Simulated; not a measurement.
CH₄BFSSe, SMILES FC[Se]BS, energies of removing a hydrogen

Program: an electronic-structure code through its Python package.

The cells in order, each with its output:

```python
import dft as az


def total_energy(molecule, charge=0, unpaired=0):
    calc = molecule.calculation().basis(gaussian="def2-TZVP").functional("b3lyp", dispersion="d3bj")
    if charge:
        calc = calc.charge(charge)
    if unpaired:
        calc = calc.spin("collinear", total=unpaired)
    report = calc.run(threads=1, pin="off").report
    if report["published_state_doubts"]:
        print("  doubts:", report["published_state_doubts"])
    return report["free_energy_ev"]
```

```python
GEOMETRY = """
F     1.99840   -0.18230    0.50900
C     1.27660    0.35640   -0.60640
Se    0.03960   -0.99410   -1.32680
B    -0.99570   -0.95360    0.34340
S    -2.51120    0.22830    0.45450
H     2.01890    0.64450   -1.38920
H     0.73770    1.27020   -0.31550
H    -0.78310   -1.66920    1.24140
H    -1.69280    1.25350    1.07250
"""

def without(molecule, index):
    rest = az.Crystal.molecule()
    for i, site in enumerate(molecule.cartesian_sites):
        if i != index:
            rest = rest.atom(site.symbol, site.position_ang)
    return rest
```

```python
system = az.Crystal.molecule()
for line in GEOMETRY.strip().splitlines():
    symbol, *xyz = line.split()
    system = system.atom(symbol, [float(v) for v in xyz])
```

```python
whole = total_energy(system, 0)
hydrogen = total_energy(az.Crystal.molecule().atom("H", (0, 0, 0)), 0, 1)
print(f"E(molecule) = {whole:.5f} eV, E(H) = {hydrogen:.5f} eV")
for index in [6, 7, 8]:
    radical = total_energy(without(system, index), 0, 1)
    print(f"H{index}: homolysis {96.485332 * (radical + hydrogen - whole):.1f} kJ/mol")
    anion = total_energy(without(system, index), -1)
    print(f"H{index}: loss of a proton {96.485332 * (anion - whole):.1f} kJ/mol")
```

    E(molecule) = -80683.95732 eV, E(H) = -13.66431 eV
    H6: homolysis 442.3 kJ/mol
    H6: loss of a proton 1638.6 kJ/mol
    H7: homolysis 432.9 kJ/mol
    H7: loss of a proton 1692.4 kJ/mol
    H8: homolysis 286.7 kJ/mol
    H8: loss of a proton 1351.7 kJ/mol

What to keep in mind:
- The settings weren't tested for convergence.
- The geometry is a force-field or estimated start, not a minimum of this method, and the basis set is short of its limit. All parts are taken at fixed geometry, without zero-point energy.
- b3lyp holds the VWN-RPA fit, as in Gaussian; the form of ORCA and Turbomole is b3lyp5.
- The spin-orbit lowering of heavy atoms is left out.
- Anions want diffuse functions, which this basis lacks.
- Timing: 68 s on 1 thread of Intel(R) Xeon(R) 6975P-C (Granite Rapids), with other jobs on the host, peak memory 0.73 GiB.

(Lines on the test bed's own set-up are left out of the output.)
